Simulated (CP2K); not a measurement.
# GFN1-xTB run of CH5AsSi (SMILES C1[SiH2][AsH]1)

What is the energy change on altering one bond length of CH5AsSi at GFN1-xTB? 

The calculation is run with CP2K 2026.2.

## Step 1: The molecule

The species is CH5AsSi (8 atoms), meant as a singlet with charge 0. SMILES: `C1[SiH2][AsH]1`. The coordinates come from a PBE0-D4/def2-TZVP relaxation.

Bond lengths: C1–Si2 1.843 Å, C1–As3 2.046 Å, Si2–As3 2.317 Å, C1–H4 1.084 Å, C1–H5 1.086 Å, Si2–H6 1.480 Å, Si2–H7 1.479 Å, As3–H8 1.526 Å. Some angles: C1–Si2–As3 57.6°, Si2–C1–As3 72.9°, C1–As3–Si2 49.5°, C1–Si2–H6 117.5°, C1–Si2–H7 118.2°, As3–Si2–H6 118.8°, As3–Si2–H7 119.8°, Si2–C1–H4 121.0°, Si2–C1–H5 118.1°, As3–C1–H4 114.8°.

## Step 2: The energy at GFN1-xTB

molecule.xyz

```xyz
8

C     -0.770300     0.017900    -0.576000
Si     0.707800     0.663100     0.315700
As    -0.538100    -1.122700     1.107200
H     -0.667200    -0.524000    -1.509300
H     -1.690700     0.591800    -0.522300
H      0.581300     1.973900     0.990500
H      2.040800     0.422300    -0.277100
H      0.428400    -2.079400     0.415600
```

qs.inp

```
&GLOBAL
  PROJECT qs
  RUN_TYPE ENERGY
  PRINT_LEVEL MEDIUM
&END GLOBAL
&FORCE_EVAL
  METHOD Quickstep
  &DFT
    CHARGE 0
    MULTIPLICITY 1
    &QS
      METHOD XTB
      EPS_DEFAULT 1.0E-10
      &XTB
        GFN_TYPE 1
        CHECK_ATOMIC_CHARGES F
      &END XTB
    &END QS
    &POISSON
      PERIODIC NONE
      POISSON_SOLVER ANALYTIC
    &END POISSON
    &SCF
      SCF_GUESS ATOMIC
      EPS_SCF 1.0E-06
      MAX_SCF 150
      ADDED_MOS 4
      &DIAGONALIZATION
        ALGORITHM STANDARD
      &END DIAGONALIZATION
      &MIXING
        METHOD BROYDEN_MIXING
        ALPHA 0.2
        NBUFFER 8
      &END MIXING
    &END SCF
    &PRINT
      &MOMENTS
        PERIODIC F
        REFERENCE COM
        MAX_MOMENT 1
      &END MOMENTS
      &MO ON
        ENERGIES T
        OCCUPATION_NUMBERS T
        NDIGITS 6
        &EACH
          QS_SCF 0
        &END EACH
        ADD_LAST NUMERIC
      &END MO
      &HIRSHFELD OFF
      &END HIRSHFELD
    &END PRINT
  &END DFT
  &SUBSYS
    &CELL
      ABC [angstrom] 15.7 16.1 14.6
      PERIODIC NONE
    &END CELL
    &TOPOLOGY
      COORD_FILE_NAME molecule.xyz
      COORD_FILE_FORMAT XYZ
      &CENTER_COORDINATES
      &END CENTER_COORDINATES
    &END TOPOLOGY
  &END SUBSYS
&END FORCE_EVAL
```

Started as:

```
$ OMP_NUM_THREADS=1 cp2k.psmp -i qs.inp > qs.out 2>&1
```

Output:

```text
CP2K| version string:                                       CP2K version 2026.2
[...]
 GLOBAL| Method name                                                        CP2K
[...]
 GLOBAL| Run type                                                         ENERGY
[...]
                             - Atoms:                                          8
[...]
                             - Spherical basis functions:                     32
[...]
 Number of electrons:                                                         18
[...]
     1 NoMix/Diag. 0.20E+00    0.0     0.95831762        -8.9099676928 -8.91E+00
[...]
    68 Broy./Diag. 0.20E+00    0.0     0.00000085        -8.9775600856 -8.07E-07
  *** SCF run converged in    68 steps ***
[...]
 TB_DIPOLE| Moment [Debye]         -0.12016554      -0.37819200       0.51396904
 TB_DIPOLE| Derivative [a.u.]       0.00000000       0.00000000       0.00000000
[...]
 ENERGY| Total FORCE_EVAL ( QS ) energy [hartree]             -8.977560085626701
[...]
```

Run time: 0.32 s. Hardware: 1 thread of Arm Neoverse V2, shared host.

## Step 3: The distorted shape

molecule.xyz

```xyz
8

C     -1.836703     0.210541    -0.101759
Si    -0.358603     0.855741     0.789941
As    -1.604503    -0.930059     1.581441
H     -1.733603    -0.331359    -1.035059
H     -2.757103     0.784441    -0.048059
H     -0.485103     2.166541     1.464741
H      2.040800     0.422300    -0.277100
H     -0.638003    -1.886759     0.889841
```

calc.inp

```
&GLOBAL
  PROJECT_NAME calc
  RUN_TYPE ENERGY
  PRINT_LEVEL MEDIUM
&END GLOBAL

&FORCE_EVAL
  METHOD QUICKSTEP
  &DFT
    &QS
      METHOD XTB
      EPS_DEFAULT 1.0E-10
      &XTB
        GFN_TYPE 1
        CHECK_ATOMIC_CHARGES F
      &END XTB
    &END QS
    &POISSON
      PERIODIC NONE
      POISSON_SOLVER ANALYTIC
    &END POISSON
    &SCF
      SCF_GUESS ATOMIC
      EPS_SCF 1.0E-06
      MAX_SCF 150
      ADDED_MOS 4
      &DIAGONALIZATION
        ALGORITHM STANDARD
      &END DIAGONALIZATION
      &MIXING
        METHOD BROYDEN_MIXING
        ALPHA 0.2
        NBUFFER 8
      &END MIXING
    &END SCF
    &PRINT
      &MOMENTS
        PERIODIC F
        REFERENCE COM
        MAX_MOMENT 1
      &END MOMENTS
      &MO ON
        ENERGIES T
        OCCUPATION_NUMBERS T
        NDIGITS 6
        &EACH
          QS_SCF 0
        &END EACH
        ADD_LAST NUMERIC
      &END MO
      &HIRSHFELD OFF
      &END HIRSHFELD
    &END PRINT
  &END DFT
  &SUBSYS
    &CELL
      ABC 16.8 16.1 14.6
      PERIODIC NONE
    &END CELL
    &TOPOLOGY
      COORD_FILE_NAME molecule.xyz
      COORD_FILE_FORMAT XYZ
      &CENTER_COORDINATES
      &END CENTER_COORDINATES
    &END TOPOLOGY
  &END SUBSYS
&END FORCE_EVAL
```

Started as:

```
$ OMP_NUM_THREADS=1 cp2k.psmp -i calc.inp > calc.out 2>&1
```

Output:

```text
CP2K| version string:                                       CP2K version 2026.2
[...]
 GLOBAL| Method name                                                        CP2K
[...]
 GLOBAL| Run type                                                         ENERGY
[...]
                             - Atoms:                                          8
[...]
                             - Spherical basis functions:                     32
[...]
 Number of electrons:                                                         18
[...]
     1 NoMix/Diag. 0.20E+00    0.0     1.48020128        -8.6554789053 -8.66E+00
[...]
    74 Broy./Diag. 0.20E+00    0.0     0.00000042        -8.8623629672  2.42E-07
  *** SCF run converged in    74 steps ***
[...]
 TB_DIPOLE| Moment [Debye]         -1.67638618      -0.17955176       1.15637721
 TB_DIPOLE| Derivative [a.u.]       0.00000000       0.00000000       0.00000000
[...]
 ENERGY| Total FORCE_EVAL ( QS ) energy [hartree]             -8.862362967189718
[...]
```

Run time: 0.32 s. Hardware: 1 thread of Arm Neoverse V2, shared host.

## Step 4: Summary of results

At GFN1-xTB:

| quantity | value |
| --- | --- |
| first shape: total energy | -8.97756 Eh |
| first shape: dipole moment (from atomic charges alone) | 0.65 D |
| first shape: HOMO energy | -10.17 eV |
| first shape: LUMO energy | -6.33 eV |
| first shape: HOMO–LUMO gap | 3.83 eV |
| first shape: dispersion energy | -6.79 kJ/mol |
| distorted shape: total energy | -8.86236 Eh |
| distorted shape: dipole moment (from atomic charges alone) | 2.04 D |
| distorted shape: HOMO energy | -10.26 eV |
| distorted shape: LUMO energy | -8.15 eV |
| distorted shape: HOMO–LUMO gap | 2.11 eV |
| distorted shape: dispersion energy | -7.50 kJ/mol |
| energy change with the Si2–H7 bond stretched from 1.479 to 2.662 Å | 3.135 eV |

What this shows: One bond (distorted shape) is far stretched, which a spin-restricted single reference describes badly. With the Si2–H7 bond stretched from 1.479 to 2.662 Å the energy rises by 3.13 eV (302 kJ/mol). The first shape isn't relaxed at this level, so the change isn't measured from a minimum. A restricted reference can't describe the breaking bond well at this length. The dipole (first shape) comes from point charges on the atoms alone, without atomic dipoles, so it is partial. The dipole (distorted shape) comes from point charges on the atoms alone, without atomic dipoles, so it is partial.
